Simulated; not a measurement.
**BaCa: a trial structure relaxed**

The task: take a trial cell of BaCa to zero force and stress.

Method: DFT PBE, scalar-relativistic, plane waves, PAW.

## (1) The structure to begin with

The structure is cubic, space group Fm-3m (No. 225). Conventional cell: a = 6.533 Å, b = 6.533 Å, c = 6.533 Å, α = 90.00°, β = 90.00°, γ = 90.00°. Ba (site symmetry m-3m) is surrounded by 6 Ca at 3.27 Å. Ca (site symmetry m-3m) is surrounded by 6 Ba at 3.27 Å.

As a file:

```cif
data_structure
_symmetry_space_group_name_H-M 'Fm-3m'
_symmetry_Int_Tables_number 225
_cell_length_a 6.5327
_cell_length_b 6.5327
_cell_length_c 6.5327
_cell_angle_alpha 90.000
_cell_angle_beta 90.000
_cell_angle_gamma 90.000
_cell_volume 278.79
loop_
_atom_site_label
_atom_site_type_symbol
_atom_site_symmetry_multiplicity
_atom_site_Wyckoff_symbol
_atom_site_fract_x
_atom_site_fract_y
_atom_site_fract_z
_atom_site_occupancy
Ba1 Ba 4 b 0.50000 0.00000 0.00000 1
Ca1 Ca 4 a 0.00000 0.00000 0.00000 1
```

Recipe of the guess: species swapped into a database cell of LaBi (Fm-3m, No. 225), with Ca on the La sites and Ba on the Bi sites. The dimensions are guesses.

## (2) A first look at the guess

Input file input.yaml:

```yaml
crystal:
  lattice:
    - [0.0, 3.26636468, 3.26636468]
    - [3.26636468, 0.0, 3.26636468]
    - [3.26636468, 3.26636468, 0.0]
  atoms:
    - { symbol: Ba, position: [0.5, 0.5, 0.5] }
    - { symbol: Ca, position: [0.0, 0.0, 0.0] }
basis:
  ecutwfc: 420
kpoints:
  mp_grid: { grid: [4, 4, 4] }
hamiltonian:
  xc: pbe
scf:
  occupations: { method: gaussian, width: 0.1 }
  lower_state_search: "off"
output:
  forces: true
  stress: true
  eigenvalues: true
```

The run is started by

```console
dft run input.yaml --threads 1 --pin off --max-ram 2048MiB --backend cpu --events-out ev --progress --plain --runs-dir out
```

The program printed:

```text
[... 31 lines left out ...]
SCF 1 converged in 6 iterations: F = -7764.809043 eV  dr2 = 4.98e-9
SCF converged after 6 iterations
Free energy (F): -7764.809043 eV
Harris-Foulkes:  -7764.809043 eV  (|F-HF|=1.51e-9)
Internal energy: -7764.801656 eV  (E = F + TS)
E sigma→0 (E₀):  -7764.805349 eV
Entropy (-TS):   -0.007387 eV (-3.694 meV/atom)
Fermi energy:    8.818467 eV
--- Per-component energies (eV) ---
  E_band       = -181.959212
  E_kinetic    = 451.666469
  E_local      = -1047.252232  (includes V_loc(G=0)·N_el)
  E_nonlocal   = 122.525275
  E_hartree    = 350.304262
  E_xc         = -306.526627
  E_vxc        = -308.662994  (∫ρ·V_xc dr)
  E_paw        = -6084.706904  (= ΣΔE_a)
  E_vpaw       = -100.843462  (= ΣTr[D̂ρ^β])
  E_aug_tail   = -0.000008  (compensation charges beyond the density's cutoff)
  E_ewald      = -1250.811891
  E_smearing   = -0.007387  (= −TS)
  E_closure    = -0.000000  (closes the sum)
  Σ components = -7764.809043   (vs F -7764.809043, Δ=0.00e0)
--- Forces (eV/Å), atoms counted from 1 ---
  atom   1  Ba     0.00000000    -0.00000000    -0.00000000
  atom   2  Ca    -0.00000000     0.00000000    -0.00000000
  max |Σ_I F_I| component: 4.01e-30 eV/Å
--- Stress (GPa, compression-positive) ---
        8.808566      -0.000000       0.000000
        0.000000       8.808566       0.000000
        0.000000       0.000000       8.808566
  P = ⅓ Tr σ = 8.8086 GPa (88.086 kbar)
--- Band table (eV; the first three rows and the last of 8) ---
  k-point 0: bands = ["-32.8037", "-19.1794", "-13.8728", "-13.8728", "-13.8728", "-4.3353", "-4.3353", "-4.3353", "5.7346", "8.8973", "8.8973", "8.8973", "9.2214", "9.2214"]
  k-point 1: bands = ["-32.8026", "-19.1748", "-13.8726", "-13.8726", "-13.8654", "-4.5668", "-4.3963", "-4.3963", "6.7349", "8.7208", "9.4755", "9.4755", "9.8696", "9.8696"]
  k-point 2: bands = ["-32.8015", "-19.1702", "-13.8724", "-13.8724", "-13.8580", "-4.7807", "-4.4560", "-4.4560", "7.7907", "9.1262", "10.3702", "10.3702", "11.0891", "11.0891"]
  k-point 7: bands = ["-32.8009", "-19.1508", "-13.9007", "-13.9007", "-13.8663", "-4.5603", "-4.5603", "-4.5408", "8.5946", "8.5946", "8.7226", "10.2550", "10.8625", "11.7530"]
```

Run time: 0.88 s. Hardware: 1 thread of Arm Neoverse V1, shared host; peak memory 0.29 GiB.

The probe gives pressure 8.8 GPa, largest force 0.00 eV/Å, gap on this mesh none (metal). A guess like this is first relaxed loosely on the coarse mesh.

## (3) Coarse relaxation

Edit input.yaml of step 2 so:

```diff
@@ -21 +21,6 @@
   eigenvalues: true
+relax:
+  adjacent_minimum: "off"
+  f_tol: 0.04
+  max_steps: 70
+  cell: { stress_tol: 0.4 }
```

The run is started by

```console
dft run input.yaml --threads 1 --pin off --max-ram 2048MiB --backend cpu --events-out ev --progress --plain --runs-dir out
```

The program printed:

```text
Warning: RAYON_NUM_THREADS=1 ignored (pool sized by the plan → 1); use --threads N
Engine: dft, aarch64-unknown-linux-gnu
Pseudopotentials: kind: paw
Pseudopotential: Ba, paw, valence charge 10, recommended cutoff 420 eV (normal), Ba.paw
Pseudopotential: Ca, paw, valence charge 10, recommended cutoff 420 eV (normal), Ca.paw
Functional definition: PBE
  parameter kappa = 0.804
  parameter beta = 0.06672455060314922
  exchange = pbe_x(kappa = kappa, mu = beta*pi^2/3)
  correlation = pbe_c(beta = beta)
Crystal: 2 atoms, lattice volume = 69.699 Å³
Basis set: ecut = 420 eV, 1363 PW (Γ), exchange–correlation on 64×64×64 points (8 copies of the dense FFT grid, shifted against one another)
Bands: 14, of which v1, the nominal top of the filled ones, is band 10 counted from 1 (9 counted from 0)
Symmetry: 48 space group operations
Space group: Fm-3m (ITA 225), of the structure as read, at distance tolerance 4.1e-5 Å
k-points: 8 of 64
Non-local potential: Ba, projectors of the file, l = 0: 3, l = 1: 2, l = 2: 2, l = 3: 2
Non-local potential: Ca, projectors of the file, l = 0: 3, l = 1: 2, l = 2: 2
PAW form: soft (Blöchl's): semilocal exchange-correlation on the pseudo side does not see the compensation charge
PAW one-centre angular grid: Ba, 194 points (default); XC on 64 Gauss nodes
PAW one-centre angular grid: Ca, 110 points (default); XC on 64 Gauss nodes
Initial density: superposition of atomic densities (neutral atoms: chi_scale 0, normalization atom), corrected by the library's trained network
Initial wavefunctions: pseudopotential atomic-orbital guess
Functional: x = pbe(κ = 0.804, μ = 0.2195149727645171), c = pbe(β = 0.06672455060314922)
SCF iter   1: F=—  HF=-7764.807177 eV  |F-HF|=—  |Δ(HF+E_count)|=         —  Δρ=2.61e-3  dr2=5.88e-3  ethr=1.77e-3  ⟨swp⟩=6.9  Hψ=709  notcnv=0
preconditioner: auto → none  [insulator: Δε(μ)=0.155 eV  Ē_g=9.767 eV  σ=0.100 eV  W_gap=0.72  n_scr=14 (ndim 8)  ℏωp=14.1 eV  f_vac=0.000  D(μ)=1.57/eV (n_scr^D=14)  ε∞_Penn≈3.1]
SCF iter   2: F=—  HF=-7764.808368 eV  |F-HF|=—  |Δ(HF+E_count)|=   1.19e-3  Δρ=1.37e-3  dr2=1.10e-3  ethr=2.94e-5  ⟨swp⟩=2.2  Hψ=212  notcnv=0
SCF iter   3: F=—  HF=-7764.809022 eV  |F-HF|=—  |Δ(HF+E_count)|=   6.53e-4  Δρ=4.02e-4  dr2=1.54e-4  ethr=5.52e-6  ⟨swp⟩=3.0  Hψ=195  notcnv=0
SCF iter   4: F=—  HF=-7764.809041 eV  |F-HF|=—  |Δ(HF+E_count)|=   1.99e-5  Δρ=6.38e-5  dr2=1.55e-6  ethr=7.69e-7  ⟨swp⟩=2.2  Hψ=181  notcnv=0
SCF iter   5: F=—  HF=-7764.809043 eV  |F-HF|=—  |Δ(HF+E_count)|=   1.68e-6  Δρ=8.64e-6  dr2=6.52e-8  ethr=7.76e-9  ⟨swp⟩=2.1  Hψ=162  notcnv=0
SCF iter   6: F=-7764.809043 eV  HF=-7764.809043 eV  |F-HF|=1.51e-9  |Δ(HF+E_count)|=   4.44e-9  Δρ=2.49e-6  dr2=4.98e-9  ethr=3.26e-10  ⟨swp⟩=3.0  Hψ=483  notcnv=0
SCF 1 converged in 6 iterations: F = -7764.809043 eV  dr2 = 4.98e-9
relax step   1: F+E_penalty+E_count = -7764.80904314 eV  Δ(F+E_penalty+E_count) = +0.000e0 eV  max|allowed force component| = 8.546e-30 eV/Å  Δτ_max = 0.0000 Å  P = +8.809 GPa  Ω = 69.699 Å³  (6 SCF iters, dr2 threshold 1.00e-7 eV, accepted)
Crystal: 2 atoms, lattice volume = 80.397 Å³
Basis set: ecut = 420 eV, 1591 PW (Γ), exchange–correlation on 64×64×64 points (8 copies of the dense FFT grid, shifted against one another)
Initial density: handed on by an earlier stage of this run
Initial wavefunctions: those handed on with the density
iter 1 solved again at ethr=7.44e-5 eV; its pass at ethr=3.10e-3 eV (dr2=1.49e-2 eV) is discarded
SCF iter   1: F=—  HF=-7765.256676 eV  |F-HF|=—  |Δ(HF+E_count)|=         —  Δρ=3.83e-3  dr2=1.62e-2  ethr=7.44e-5  ⟨swp⟩=2.1  Hψ=992  notcnv=0
preconditioner: auto → none  [insulator: Δε(μ)=0.240 eV  Ē_g=2.130 eV  σ=0.100 eV  W_gap=0.57  n_scr=14 (ndim 8)  ℏωp=8.3 eV  f_vac=0.000  D(μ)=2.68/eV (n_scr^D=14)  ε∞_Penn≈16.1]
SCF iter   2: F=—  HF=-7765.251090 eV  |F-HF|=—  |Δ(HF+E_count)|=   5.59e-3  Δρ=1.20e-3  dr2=8.41e-4  ethr=7.44e-5  ⟨swp⟩=2.2  Hψ=198  notcnv=0
SCF iter   3: F=—  HF=-7765.251290 eV  |F-HF|=—  |Δ(HF+E_count)|=   2.00e-4  Δρ=4.10e-4  dr2=7.62e-5  ethr=4.21e-6  ⟨swp⟩=2.6  Hψ=192  notcnv=0
SCF iter   4: F=—  HF=-7765.251354 eV  |F-HF|=—  |Δ(HF+E_count)|=   6.40e-5  Δρ=1.56e-4  dr2=1.40e-5  ethr=3.81e-7  ⟨swp⟩=2.0  Hψ=195  notcnv=0
SCF iter   5: F=-7765.251363 eV  HF=-7765.251363 eV  |F-HF|=2.61e-8  |Δ(HF+E_count)|=   8.89e-6  Δρ=1.05e-5  dr2=6.10e-8  ethr=1.00e-9  ⟨swp⟩=7.1  Hψ=875  notcnv=0
SCF 2 converged in 5 iterations: F = -7765.251363 eV  dr2 = 6.10e-8
relax step   2: F+E_penalty+E_count = -7765.25136328 eV  Δ(F+E_penalty+E_count) = -4.423e-1 eV  max|allowed force component| = 6.738e-30 eV/Å  Δτ_max = 0.0000 Å  P = +5.068 GPa  Ω = 80.397 Å³  energy of the carried Pulay correction = -2.326e-4 eV  (5 SCF iters, dr2 threshold 2.00e-7 eV, accepted)
Crystal: 2 atoms, lattice volume = 92.138 Å³
Basis set: ecut = 420 eV, 1807 PW (Γ), exchange–correlation on 64×64×64 points (8 copies of the dense FFT grid, shifted against one another)
iter 1 solved again at ethr=3.23e-5 eV; its pass at ethr=3.10e-3 eV (dr2=6.46e-3 eV) is discarded
SCF iter   1: F=—  HF=-7765.509133 eV  |F-HF|=—  |Δ(HF+E_count)|=         —  Δρ=2.49e-3  dr2=7.19e-3  ethr=3.23e-5  ⟨swp⟩=2.5  Hψ=1014  notcnv=0
preconditioner: auto → Kerker (q_TF=auto, 2.115 Å⁻¹)  [metal: Δε(μ)=0.108 eV  Ē_g=2.045 eV  σ=0.100 eV  W_gap=0.45  n_scr=14 (ndim 8)  ℏωp=7.7 eV  f_vac=0.000  D(μ)=2.16/eV (n_scr^D=14)]
SCF iter   2: F=—  HF=-7765.508108 eV  |F-HF|=—  |Δ(HF+E_count)|=   1.03e-3  Δρ=1.55e-3  dr2=3.31e-3  ethr=3.23e-5  ⟨swp⟩=1.1  Hψ=118  notcnv=0
SCF iter   3: F=—  HF=-7765.507532 eV  |F-HF|=—  |Δ(HF+E_count)|=   5.75e-4  Δρ=4.63e-4  dr2=1.71e-4  ethr=1.66e-5  ⟨swp⟩=2.0  Hψ=184  notcnv=0
SCF iter   4: F=—  HF=-7765.507489 eV  |F-HF|=—  |Δ(HF+E_count)|=   4.33e-5  Δρ=1.14e-4  dr2=2.71e-5  ethr=8.56e-7  ⟨swp⟩=2.1  Hψ=196  notcnv=0
SCF iter   5: F=—  HF=-7765.507482 eV  |F-HF|=—  |Δ(HF+E_count)|=   7.31e-6  Δρ=5.15e-5  dr2=5.98e-6  ethr=1.35e-7  ⟨swp⟩=2.2  Hψ=187  notcnv=0
SCF iter   6: F=—  HF=-7765.507480 eV  |F-HF|=—  |Δ(HF+E_count)|=   1.78e-6  Δρ=1.33e-5  dr2=3.14e-7  ethr=2.99e-8  ⟨swp⟩=2.0  Hψ=174  notcnv=0
SCF iter   7: F=-7765.507480 eV  HF=-7765.507480 eV  |F-HF|=2.63e-8  |Δ(HF+E_count)|=   1.42e-7  Δρ=4.40e-6  dr2=3.33e-8  ethr=1.00e-9  ⟨swp⟩=7.9  Hψ=679  notcnv=0
SCF 3 converged in 7 iterations: F = -7765.507480 eV  dr2 = 3.33e-8
relax step   3: F+E_penalty+E_count = -7765.50747992 eV  Δ(F+E_penalty+E_count) = -2.561e-1 eV  max|allowed force component| = 5.489e-30 eV/Å  Δτ_max = 0.0000 Å  P = +2.142 GPa  Ω = 92.138 Å³  energy of the carried Pulay correction = -4.528e-4 eV  (7 SCF iters, dr2 threshold 2.00e-7 eV, accepted)
Crystal: 2 atoms, lattice volume = 103.125 Å³
Basis set: ecut = 420 eV, 1989 PW (Γ), exchange–correlation on 64×64×64 points (8 copies of the dense FFT grid, shifted against one another)
iter 1 solved again at ethr=1.17e-5 eV; its pass at ethr=3.10e-3 eV (dr2=2.34e-3 eV) is discarded
SCF iter   1: F=—  HF=-7765.590750 eV  |F-HF|=—  |Δ(HF+E_count)|=         —  Δρ=1.68e-3  dr2=2.73e-3  ethr=1.17e-5  ⟨swp⟩=3.0  Hψ=1041  notcnv=0
preconditioner: auto → Kerker (q_TF=auto, 2.076 Å⁻¹)  [metal: Δε(μ)=0.122 eV  Ē_g=1.968 eV  σ=0.100 eV  W_gap=0.49  n_scr=14 (ndim 8)  ℏωp=7.3 eV  f_vac=0.000  D(μ)=2.01/eV (n_scr^D=14)]
SCF iter   2: F=—  HF=-7765.590901 eV  |F-HF|=—  |Δ(HF+E_count)|=   1.51e-4  Δρ=1.01e-3  dr2=1.11e-3  ethr=1.17e-5  ⟨swp⟩=1.1  Hψ=118  notcnv=0
SCF iter   3: F=—  HF=-7765.591068 eV  |F-HF|=—  |Δ(HF+E_count)|=   1.67e-4  Δρ=1.67e-4  dr2=3.38e-5  ethr=5.57e-6  ⟨swp⟩=2.0  Hψ=184  notcnv=0
SCF iter   4: F=—  HF=-7765.591074 eV  |F-HF|=—  |Δ(HF+E_count)|=   5.29e-6  Δρ=7.18e-5  dr2=8.52e-6  ethr=1.69e-7  ⟨swp⟩=2.4  Hψ=200  notcnv=0
SCF iter   5: F=—  HF=-7765.591073 eV  |F-HF|=—  |Δ(HF+E_count)|=   8.77e-7  Δρ=1.66e-5  dr2=7.35e-7  ethr=4.26e-8  ⟨swp⟩=2.2  Hψ=189  notcnv=0
SCF iter   6: F=-7765.591073 eV  HF=-7765.591073 eV  |F-HF|=4.98e-9  |Δ(HF+E_count)|=   1.12e-7  Δρ=3.74e-6  dr2=2.38e-8  ethr=1.00e-9  ⟨swp⟩=7.8  Hψ=687  notcnv=0
SCF 4 converged in 6 iterations: F = -7765.591073 eV  dr2 = 2.38e-8
relax step   4: F+E_penalty+E_count = -7765.59107256 eV  Δ(F+E_penalty+E_count) = -8.359e-2 eV  max|allowed force component| = 6.492e-30 eV/Å  Δτ_max = 0.0000 Å  P = +0.422 GPa  Ω = 103.125 Å³  energy of the carried Pulay correction = -6.322e-4 eV  (6 SCF iters, dr2 threshold 2.00e-7 eV, accepted)
Crystal: 2 atoms, lattice volume = 106.232 Å³
Basis set: ecut = 420 eV, 2085 PW (Γ), exchange–correlation on 64×64×64 points (8 copies of the dense FFT grid, shifted against one another)
iter 1 solved again at ethr=6.57e-7 eV; its pass at ethr=3.10e-3 eV (dr2=1.31e-4 eV) is discarded
SCF iter   1: F=—  HF=-7765.595446 eV  |F-HF|=—  |Δ(HF+E_count)|=         —  Δρ=4.13e-4  dr2=1.39e-4  ethr=6.57e-7  ⟨swp⟩=3.1  Hψ=1053  notcnv=0
preconditioner: auto → none  [insulator: Δε(μ)=0.126 eV  Ē_g=1.950 eV  σ=0.100 eV  W_gap=0.50  n_scr=14 (ndim 8)  ℏωp=7.2 eV  f_vac=0.000  D(μ)=2.03/eV (n_scr^D=14)  ε∞_Penn≈14.7]
SCF iter   2: F=—  HF=-7765.595489 eV  |F-HF|=—  |Δ(HF+E_count)|=   4.36e-5  Δρ=1.94e-4  dr2=2.50e-5  ethr=6.57e-7  ⟨swp⟩=2.2  Hψ=155  notcnv=0
SCF iter   3: F=—  HF=-7765.595514 eV  |F-HF|=—  |Δ(HF+E_count)|=   2.46e-5  Δρ=4.55e-5  dr2=1.78e-6  ethr=1.25e-7  ⟨swp⟩=2.5  Hψ=185  notcnv=0
SCF iter   4: F=-7765.595515 eV  HF=-7765.595515 eV  |F-HF|=8.29e-8  |Δ(HF+E_count)|=   1.13e-6  Δρ=1.23e-5  dr2=1.76e-7  ethr=1.00e-9  ⟨swp⟩=6.6  Hψ=792  notcnv=0
SCF 5 converged in 4 iterations: F = -7765.595515 eV  dr2 = 1.76e-7
relax step   5: F+E_penalty+E_count = -7765.59551478 eV  Δ(F+E_penalty+E_count) = -4.442e-3 eV  max|allowed force component| = 4.589e-29 eV/Å  Δτ_max = 0.0000 Å  P = +0.047 GPa  Ω = 106.232 Å³  energy of the carried Pulay correction = -6.791e-4 eV  (4 SCF iters, dr2 threshold 2.00e-7 eV, accepted)
Basis set: ecut = 420 eV, 2085 PW (Γ), exchange–correlation on 72×72×72 points (8 copies of the dense FFT grid, shifted against one another)
Initial wavefunctions: pseudopotential atomic-orbital guess (no wavefunctions were taken with the density)
iter 1 solved again at ethr=2.15e-7 eV; its pass at ethr=3.10e-3 eV (dr2=4.31e-5 eV) is discarded
SCF iter   1: F=—  HF=-7765.606445 eV  |F-HF|=—  |Δ(HF+E_count)|=         —  Δρ=4.35e-4  dr2=3.78e-5  ethr=2.15e-7  ⟨swp⟩=3.4  Hψ=1100  notcnv=0
preconditioner: auto → none  [insulator: Δε(μ)=0.126 eV  Ē_g=1.949 eV  σ=0.100 eV  W_gap=0.50  n_scr=14 (ndim 8)  ℏωp=7.2 eV  f_vac=0.000  D(μ)=2.03/eV (n_scr^D=14)  ε∞_Penn≈14.7]
SCF iter   2: F=—  HF=-7765.606482 eV  |F-HF|=—  |Δ(HF+E_count)|=   3.68e-5  Δρ=2.04e-4  dr2=6.47e-6  ethr=1.89e-7  ⟨swp⟩=2.0  Hψ=188  notcnv=0
SCF iter   3: F=—  HF=-7765.606496 eV  |F-HF|=—  |Δ(HF+E_count)|=   1.45e-5  Δρ=5.84e-5  dr2=7.51e-7  ethr=3.24e-8  ⟨swp⟩=2.0  Hψ=152  notcnv=0
SCF iter   4: F=—  HF=-7765.606500 eV  |F-HF|=—  |Δ(HF+E_count)|=   3.80e-6  Δρ=7.59e-6  dr2=1.73e-8  ethr=3.76e-9  ⟨swp⟩=2.0  Hψ=192  notcnv=0
SCF iter   5: F=-7765.606500 eV  HF=-7765.606500 eV  |F-HF|=1.22e-9  |Δ(HF+E_count)|=   3.00e-8  Δρ=1.37e-6  dr2=4.97e-10  ethr=6.40e-12  ⟨swp⟩=3.0  Hψ=450  notcnv=0
SCF 6 converged in 5 iterations: F = -7765.606500 eV  dr2 = 4.97e-10
relax step   6: F+E_penalty+E_count = -7765.60650032 eV  Δ(F+E_penalty+E_count) = -1.099e-2 eV  max|allowed force component| = 4.497e-29 eV/Å  Δτ_max = 0.0000 Å  P = +0.231 GPa  Ω = 106.232 Å³  stress off target by 2.31e-1 GPa  SCF on the basis re-selected at this cell (its energy is not comparable with the rows above)  (5 SCF iters)
basis re-selected at this cell: Δ(F+E_penalty+E_count) = -1.099e-2 eV, ΔP = +0.184 GPa vs the last step (what re-selecting the basis moved, of the pressure what is left beyond the Pulay correction that the steps carried, after the strain that the cell walked since its last selection, with what the two solves' SCF thresholds leave and, on support functions, any second-order correction that the steps lacked; it is no measure of the basis error at this ecutwfc). The dense FFT grid was sized anew with the basis: this SCF ran on 36×36×36 points, the steps before it on 32×32×32, so part of this shift can come from that change (see relax.cell in the input reference). This SCF's stress stands 2.31e-1 GPa from its target on what of the cell is left free (relax.cell.stress_tol is 4.00e-1 GPa) and its largest allowed force component is 4.50e-29 eV/Å (relax.f_tol is 4.00e-2 eV/Å): within both
SCF converged after 5 iterations
Free energy (F): -7765.606500 eV
Harris-Foulkes:  -7765.606500 eV  (|F-HF|=1.22e-9)
Internal energy: -7765.596356 eV  (E = F + TS)
E sigma→0 (E₀):  -7765.601428 eV
Entropy (-TS):   -0.010144 eV (-5.072 meV/atom)
Fermi energy:    5.326959 eV
--- Per-component energies (eV) ---
  E_band       = -264.426330
  E_kinetic    = 442.975717
  E_local      = -1287.114496  (includes V_loc(G=0)·N_el)
  E_nonlocal   = 121.003547
  E_hartree    = 431.142277
  E_xc         = -302.656823
  E_vxc        = -303.306755  (∫ρ·V_xc dr)
  E_paw        = -6084.067883  (= ΣΔE_a)
  E_vpaw       = -100.269112  (= ΣTr[D̂ρ^β])
  E_aug_tail   = -0.000008  (compensation charges beyond the density's cutoff)
  E_ewald      = -1086.878687
  E_smearing   = -0.010144  (= −TS)
  E_closure    = 0.000000  (closes the sum)
  Σ components = -7765.606500   (vs F -7765.606500, Δ=0.00e0)
--- Forces (eV/Å), atoms counted from 1 ---
  atom   1  Ba     0.00000000     0.00000000    -0.00000000
  atom   2  Ca    -0.00000000    -0.00000000    -0.00000000
  max |Σ_I F_I| component: 7.84e-29 eV/Å
--- Stress (GPa, compression-positive) ---
        0.230792       0.000000       0.000000
        0.000000       0.230792       0.000000
        0.000000       0.000000       0.230792
  P = ⅓ Tr σ = 0.2308 GPa (2.308 kbar)
--- Band table (eV; the first three rows and the last of 8) ---
  k-point 0: bands = ["-37.1528", "-23.4306", "-18.1507", "-18.1507", "-18.1507", "-8.6043", "-8.6043", "-8.6043", "2.1604", "5.6589", "5.6589", "5.6589", "5.8057", "5.8057"]
  k-point 1: bands = ["-37.1527", "-23.4293", "-18.1511", "-18.1508", "-18.1508", "-8.6541", "-8.6149", "-8.6149", "2.8230", "5.3367", "5.9605", "5.9605", "6.1848", "6.1848"]
  k-point 2: bands = ["-37.1526", "-23.4280", "-18.1515", "-18.1509", "-18.1509", "-8.7026", "-8.6255", "-8.6255", "4.1589", "4.5337", "6.3069", "6.3069", "6.9972", "6.9972"]
  k-point 7: bands = ["-37.1526", "-23.4262", "-18.1539", "-18.1539", "-18.1510", "-8.6606", "-8.6606", "-8.6468", "4.5992", "5.1037", "5.1037", "5.7483", "6.6693", "7.1943"]
--- Relaxed structure (5 steps of the walk, 5 accepted, 1 SCFs on fresh bases) ---
  F+E_penalty+E_count = -7765.60650032 eV   max|allowed force component| = 4.497e-29 eV/Å   (the final SCF, on the basis selected at the relaxed cell)
  cell:  # Å, volume = 106.2324 Å³
    - [9.553822561679215e-36, 3.7590283346503974, 3.7590283346503974]
    - [3.7590283346503974, -1.1735278713262655e-33, 3.7590283346503974]
    - [3.7590283346503974, 3.7590283346503974, -1.1305356697987092e-34]
  atoms:
    - { symbol: Ba, position: [0.49999999999999994, 0.49999999999999994, 0.49999999999999994] }
    - { symbol: Ca, position: [1.965416329850006e-35, -1.596900768003087e-35, -2.3339318916979022e-35] }
```

Run time: 5.8 s. Hardware: 1 thread of Arm Neoverse V1, shared host; peak memory 0.33 GiB.

The steps of the relaxation:

```
step  E - E(step 1) (eV/cell)  largest force component (eV/Å)  pressure (GPa)  volume (Å³)
   1                   0.0000                          0.0000            8.81        69.70
   2                  -0.4423                          0.0000            5.07        80.40
   3                  -0.6984                          0.0000            2.14        92.14
   4                  -0.7820                          0.0000            0.42       103.12
   5                  -0.7865                          0.0000            0.05       106.23
   6                  -0.7975                          0.0000            0.23       106.23
```

Step 1 is the start. Step 6 repeats the geometry before it on a plane-wave basis chosen anew for that cell, so its energy need not be comparable with the rows above.

Lengths and angles in the start's conventional setting:

|  | before | after | change |
| --- | --- | --- | --- |
| a (Å) | 6.533 | 7.518 | +15.1 % |
| b (Å) | 6.533 | 7.518 | +15.1 % |
| c (Å) | 6.533 | 7.518 | +15.1 % |
| volume (Å³/atom) | 34.85 | 53.12 | +52.4 % |
| shortest distance (Å) | 3.266 | 3.759 | +15.1 % |
| space group (0.01 Å) | Fm-3m | Fm-3m | same |

Forces and stress were held to the start's 48 operations: a distortion of lower symmetry was not tested.

(Continued in part 2 of 2.)
